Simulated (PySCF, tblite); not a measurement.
# C₅H₅FNSe radical: geometry, infrared bands and EPR parameters

Wanted: the infrared bands and EPR parameters of C₅H₅FNSe radical (`C=C[C]1C=C(F)[Se]N1`), by calculation.

Programs: tblite 0.8.0 and PySCF 2.14.0, with density-fitted response routines of our own. Each step states its level of theory. These are calculated values for one molecule in the gas phase, unless marked as measured. Atoms are numbered from 0 throughout.

### 1 The starting structure

13 atoms, charge 0, multiplicity 2; geometry from: force field or distance geometry start.

Bonds of the start (Å): C0–C1 1.33, C1–C2 1.49, C2–C3 1.47, C3–C4 1.33, C4–F5 1.36, C4–Se6 1.95, Se6–N7 1.93, N7–C2 1.44, C0–H8 1.08, C0–H9 1.10, C1–H10 1.11, C3–H11 1.10, N7–H12 1.06.

### 2 Relaxing the molecule with GFN2-xTB

The job: settings as JSON, then the geometry in Å.

```
{"job": {"kind": "relax", "xc": "GFN2-xTB", "basis": "xTB"}, "charge": 0, "multiplicity": 2}
C      2.000900     0.742000    -0.127100
C      1.293300    -0.249900     0.402100
C      0.082800    -0.791500    -0.271200
C     -0.797200     0.249800    -0.812000
C     -1.782900     0.661900    -0.022500
F     -2.741400     1.602400    -0.255400
Se    -1.598200    -0.423500     1.581700
N     -0.579500    -1.730100     0.591500
H      2.887800     1.160500     0.333000
H      1.611000     1.139900    -1.078600
H      1.595800    -0.718000     1.367200
H     -0.667900     0.678700    -1.818900
H     -1.309000    -2.321700     0.092300
```

On the command line:

```
> OMP_NUM_THREADS=1 python probes_run.py task.json out
```

The driver reads the jobs from task.json and runs them one after another.

Log:

```text
step      E/eV     max force
  0    -651.04631    2.469
  1    -651.28188    1.342
  2    -651.43323    1.084
  3    -651.54847    0.877
  4    -651.61446    0.725
  5    -651.65976    0.707
  6    -651.71148    0.732
  7    -651.75142    0.539
  8    -651.78740    0.465
  9    -651.82028    0.662
 10    -651.85098    0.714
 11    -651.87942    0.459
 12    -651.90769    0.484
 13    -651.93685    0.490
 14    -651.96369    0.490
 15    -651.99048    0.420
 16    -652.02230    0.474
 17    -652.06336    0.546
 18    -652.12306    0.776
 19    -652.19420    0.888
 20    -652.27654    0.790
 21    -652.36490    0.787
 22    -652.44820    0.948
 23    -652.48899    1.235
 24    -652.58989    1.072
 25    -652.66348    1.115
 26    -652.54506    3.159
 27    -652.81985    0.642
 28    -652.84506    0.345
 29    -652.87133    0.377
 30    -652.88984    0.355
 31    -652.90988    0.403
 32    -652.93591    0.466
 33    -652.95547    0.422
 34    -652.97023    0.483
 35    -652.98096    0.336
 36    -652.99507    0.278
 37    -653.00494    0.195
 38    -653.00823    0.137
 39    -653.01075    0.123
 40    -653.01271    0.161
 41    -653.01508    0.125
 42    -653.01694    0.080
 43    -653.01799    0.089
 44    -653.01852    0.069
 45    -653.01887    0.057
 46    -653.01914    0.038
 47    -653.01936    0.044
 48    -653.01954    0.046
 49    -653.01972    0.040
 50    -653.01993    0.046
 51    -653.02015    0.041
 52    -653.02036    0.044
 53    -653.02056    0.040
 54    -653.02079    0.038
 55    -653.02105    0.044
 56    -653.02128    0.031
 57    -653.02142    0.024
 58    -653.02151    0.024
 59    -653.02160    0.029
 60    -653.02172    0.030
 61    -653.02182    0.027
 62    -653.02190    0.024
 63    -653.02198    0.022
 64    -653.02210    0.027
 65    -653.02229    0.037
 66    -653.02253    0.035
 67    -653.02271    0.030
 68    -653.02280    0.026
 69    -653.02286    0.021
 70    -653.02293    0.020
 71    -653.02299    0.018
 72    -653.02303    0.016
 73    -653.02306    0.012
 74    -653.02307    0.013
 75    -653.02309    0.009
```

Relaxation path: (not every step is listed)

```csv
step,energy from step 0 (eV),largest force (eV/Å)
0,0.0000,2.4688
1,-0.2356,1.3417
2,-0.3869,1.0838
3,-0.5022,0.8767
4,-0.5682,0.7252
5,-0.6135,0.7071
6,-0.6652,0.7318
7,-0.7051,0.5388
8,-0.7411,0.4654
14,-0.9174,0.4901
20,-1.2302,0.7905
26,-1.4988,3.1586
32,-1.8896,0.4662
38,-1.9619,0.1366
44,-1.9722,0.0693
50,-1.9736,0.0462
56,-1.9750,0.0313
62,-1.9756,0.0238
68,-1.9765,0.0264
70,-1.9766,0.0197
71,-1.9767,0.0181
72,-1.9767,0.0161
73,-1.9768,0.0122
74,-1.9768,0.0127
75,-1.9768,0.0094
```

Distances of close pairs at the start and the end, largest changes first:

```csv
bond,before (Å),after (Å),change (Å)
C1–C2,1.487,1.417,-0.070
C2–C3,1.467,1.404,-0.063
C4–Se6,1.946,1.891,-0.055
C2–N7,1.437,1.387,-0.050
N7–H12,1.064,1.014,-0.050
Se6–N7,1.930,1.881,-0.049
C1–H10,1.114,1.084,-0.031
C3–C4,1.328,1.359,+0.031
```

The end geometry stands in the next job.

### 3 Harmonic vibrations with GFN2-xTB

The job: settings as JSON, then the geometry in Å.

```
{"job": {"kind": "ir", "xc": "GFN2-xTB", "basis": "xTB"}, "charge": 0, "multiplicity": 2}
C      2.206785     0.528301    -0.377758
C      1.367874    -0.355383     0.193232
C     -0.044274    -0.248657     0.253365
C     -0.864074     0.724057    -0.341030
C     -2.188155     0.418609    -0.319906
F     -3.174162     1.167154    -0.819965
Se    -2.618899    -1.161111     0.625196
N     -0.774630    -1.163042     0.997015
H      3.269078     0.367961    -0.365404
H      1.857790     1.423854    -0.858219
H      1.784725    -1.231729     0.675535
H     -0.485435     1.594476    -0.844206
H     -0.341010    -2.064002     1.164419
```

Log:

```text
mode    cm-1     km/mol
  1      93.7      1.43
  2     144.0      3.99
  3     171.9      0.95
  4     202.5      1.40
  5     276.8      3.09
  6     293.8      7.29
  7     332.5     12.75
  8     441.9     16.49
  9     459.6     14.76
 10     532.8     85.33
 11     543.5     46.16
 12     591.1      4.93
 13     636.5      5.58
 14     673.7     23.77
 15     793.5      8.49
 16     810.7     32.07
 17     918.7     13.47
 18     965.2     16.57
 19    1024.0      6.54
 20    1100.7    180.58
 21    1130.5     11.34
 22    1155.4     24.98
 23    1255.7     31.11
 24    1315.2      1.94
 25    1396.7      1.31
 26    1428.3     49.13
 27    1505.6     47.73
 28    1581.2     93.12
 29    3042.9     30.72
 30    3127.0      8.30
 31    3142.6      0.93
 32    3155.9     37.31
 33    3359.8      9.91
```

Which atoms move in the most intense modes:

```csv
cm⁻¹,km/mol,atoms
533,85.3,"H12 35 %, N7 17 %, F5 15 %"
544,46.2,"N7 20 %, C1 17 %, F5 17 %, H12 12 %"
811,32.1,"H8 44 %, C0 20 %, H9 18 %"
1101,180.6,"C4 47 %, F5 24 %, C3 19 %"
1428,49.1,"C2 47 %, C1 18 %, C3 12 %, H8 11 %"
1506,47.7,"C4 54 %, C3 30 %"
1581,93.1,"C1 44 %, C0 36 %"
3156,37.3,"H8 46 %, H9 41 %"
```

### 4 EPR parameters: B3LYP/def2-TZVP-core+pcH-1

The job, as its differences from that of step 3:

```diff
@@ -1,2 +1,2 @@
-{"job": {"kind": "ir", "xc": "GFN2-xTB", "basis": "xTB"}, "charge": 0, "multiplicity": 2}
+{"job": {"kind": "epr", "basis": "pcH-1"}, "charge": 0, "multiplicity": 2}
 C      2.206785     0.528301    -0.377758
```

Method: UKS B3LYP, def2-TZVP-core on Se, pcH-1 on C F H N, non-relativistic, mean-field spin-orbit, GIAO.

Log:

```text
UKS, coarse grid
  cycle   1  E = -2749.51570946  |g| = 1.54e+00
  cycle   2  E = -2748.87663459  |g| = 1.27e+00
  cycle   3  E = -2748.68377003  |g| = 1.19e+00
  cycle   4  E = -2749.62751892  |g| = 2.24e-01
  cycle   5  E = -2749.64337927  |g| = 1.99e-01
  cycle   6  E = -2749.66191256  |g| = 6.43e-02
  cycle   7  E = -2749.66446626  |g| = 2.95e-02
  cycle   8  E = -2749.66536301  |g| = 1.61e-02
  cycle   9  E = -2749.66588654  |g| = 7.84e-03
  cycle  10  E = -2749.66602203  |g| = 6.03e-03
  cycle  11  E = -2749.66612003  |g| = 2.56e-03
  cycle  12  E = -2749.66614525  |g| = 1.80e-03
  cycle  13  E = -2749.66615429  |g| = 8.87e-04
UKS, final grid
  cycle   1  E = -2749.66620253  |g| = 1.14e-03
  cycle   2  E = -2749.66620228  |g| = 1.73e-03
  cycle   3  E = -2749.66620364  |g| = 3.10e-04
  cycle   4  E = -2749.66620378  |g| = 2.18e-04
  cycle   5  E = -2749.66620401  |g| = 8.08e-05
  cycle   6  E = -2749.66620404  |g| = 4.33e-05
  cycle   7  E = -2749.66620404  |g| = 2.06e-05
E = -2749.66620404 Eh   <S^2> = 0.7776 (exact 0.7500)
g shifts (ppm)      1          2          3
  rmc          -207       -207       -207
  gc             54         11          1
  oz_so      -33992       4391      21462
  total      -34067       4226      21304
hyperfine (MHz)  atom isotope    a_iso     a_fc   dipolar eigenvalues
    0   13C      33.03      33.06    -31.48    -30.18     61.66
    1   13C     -29.99     -29.88    -17.60      6.66     10.94
    2   13C      35.31      35.45    -34.29    -32.73     67.02
    3   13C     -27.14     -27.19    -18.31      8.20     10.11
    4   13C      44.77      43.25    -26.34    -25.24     51.57
    5   19F      42.79      41.05    -69.28    -53.92    123.20
    6  77Se      -0.50      24.58   -109.41    -79.91    189.31
    7   14N      47.58      46.37     -9.68     -7.97     17.66
    8    1H     -26.10     -26.13    -15.51      0.06     15.45
    9    1H     -24.61     -24.55    -13.19     -0.69     13.87
   10    1H       6.81       6.84     -3.80     -1.53      5.33
   11    1H       6.90       6.86     -3.55     -1.39      4.94
   12    1H      11.77      11.12     -8.62     -4.01     12.63
```

Wall time 4.4 min (1 thread of Arm Neoverse V1, shared host); peak memory 1.3 GiB.

Principal g values 1.96825, 2.00655, 2.02362; g(iso) = 1.99947, against 2.00232 for a free electron.

Hyperfine couplings, nucleus by nucleus at this fixed geometry (no averaging over rotations):

```csv
nuclei,isotope,a(iso) (MHz),"a(iso) (G, at g = 2.0023)",largest dipolar term (MHz)
N7,14N,47.6,17.0,17.7
C4,13C,44.8,16.0,51.6
F5,19F,42.8,15.3,123.2
C2,13C,35.3,12.6,67.0
C0,13C,33.0,11.8,61.7
C1,13C,-30.0,-10.7,-17.6
C3,13C,-27.1,-9.7,-18.3
H8,1H,-26.1,-9.3,-15.5
H9,1H,-24.6,-8.8,13.9
H12,1H,11.8,4.2,12.6
H11,1H,6.9,2.5,4.9
H10,1H,6.8,2.4,5.3
Se6,77Se,-0.5,-0.2,189.3
```

Mulliken spin populations:

C0 0.41; C1 -0.17; C2 0.38; C3 -0.15; C4 0.25; F5 0.01; Se6 0.15; N7 0.12; H8 -0.02; H9 -0.02; H10 0.00; H11 0.01; H12 0.00

In first order the couplings over 0.8 MHz of 14N, 19F, 1H give 192 distinct lines over 76.4 G.

The fields below are evaluated on a grid from the run's orbitals.

ELF in a plane through or near 13 of the atoms.

Ten even steps from ' ' (0.00) to '@' (1.00):
```
                                                        
                                                        
                                                        
                                                        
                ::==..    --%%##::    ..::..            
              ==@@@@@@..  %%@@@@##    ++####==..        
              ++@@@@@@--  @@@@@@##    **%%####--        
        --++==++@@@@@@--  ++@@##++**--****##%%++..      
      ==@@@@@@%%::::++..  --**::::@@::::++----..        
      **@@@@@@@@..--%%======%%##++**..--**..            
      --@@@@@@++==##----@@..**++..  ++##++==::..        
        --==::  ::**--::%%==--%%==--::::--::++--        
              ..%%@@@@##::::**====%%::##**::##++..      
              ==@@@@@@##  --%%%%**++==::--####++..      
              --@@@@@@::  **@@@@##::::++####**--        
                ..::..    ##@@@@++    ..----..          
                          --##**..                      
                                                        
                                                        
                                                        
```
The map spans 11.8 Å across and 9.9 Å up, centred on the molecule. Atoms in the plane (x, y in Å): C0 (-2.2, 0.5), C1 (-1.3, -0.5), C2 (0.1, -0.3), C3 (0.8, 0.8), C4 (2.2, 0.6), F5 (3.1, 1.6), Se6 (2.7, -1.2), N7 (0.9, -1.5), H8 (-3.3, 0.3), H9 (-1.9, 1.6), H10 (-1.7, -1.5), H11 (0.4, 1.8), H12 (0.5, -2.3).

log10 of the density (e/Å³) in the same plane.

Ten even steps from '0' (-4.0) to '9' (2.0):
```
0000000000000000000000000000
0000000000000000000000000000
0000000000000000000000000000
0000000111111122211122100000
0000001223222333322344321000
0000122344433455444566542000
0001223456544566555678653100
0012345567654567666678653100
0013456687655568778766542100
0013467777666677667765432100
0012455566877786556665542100
0002334456776676666786543210
0000123456765567766997643210
0000012345654567766666543210
0000001234444567655555432100
0000000122223455443443321100
0000000011112333322222211000
0000000000000111111111000000
0000000000000000000000000000
0000000000000000000000000000
```
The map spans 11.8 Å across and 9.9 Å up, centred on the molecule. Atoms in the plane (x, y in Å): C0 (-2.2, 0.5), C1 (-1.3, -0.5), C2 (0.1, -0.3), C3 (0.8, 0.8), C4 (2.2, 0.6), F5 (3.1, 1.6), Se6 (2.7, -1.2), N7 (0.9, -1.5), H8 (-3.3, 0.3), H9 (-1.9, 1.6), H10 (-1.7, -1.5), H11 (0.4, 1.8), H12 (0.5, -2.3).

On the surface of density 0.002 e/bohr³ the electrostatic potential runs from -0.83 V near N7 to 2.07 V near H12.

The spin density lies nearest to C0, C2 about 19 % each; C4 15 %; Se6 14 %; N7 10 %.

### 5 Results

```
                                 quantity                  value
strongest single infrared mode (GFN2-xTB)  1101 cm⁻¹, 181 km/mol
             zero-point energy (GFN2-xTB)          53.8 kcal/mol
                           g(iso) (B3LYP)                1.99947
                                     ⟨S²⟩     0.778 (exact 0.75)
                           largest a(iso)    14N on N7, 47.6 MHz
    surface potential, least and greatest     -0.83 V and 2.07 V
```

What this shows: Relaxing lowered the energy by 1.977 eV in 75 steps; the close pair that moved most is C1–C2, from 1.487 to 1.417 Å. No mode is imaginary among the 33: a minimum at this level. The strongest single mode, at 1101 cm⁻¹, is spread over several atoms, C4, F5, C3 among them. Unscaled tight-binding wavenumbers are off by several per cent, some by more. Its intensities can rank the bands wrongly. The largest spin populations lie on C0 (0.41 e), C2 (0.38 e). The isotropic g lies 2.8 ppt below the free-electron value. The hyperfine terms hold no scalar relativity, which the heavier nuclei need.
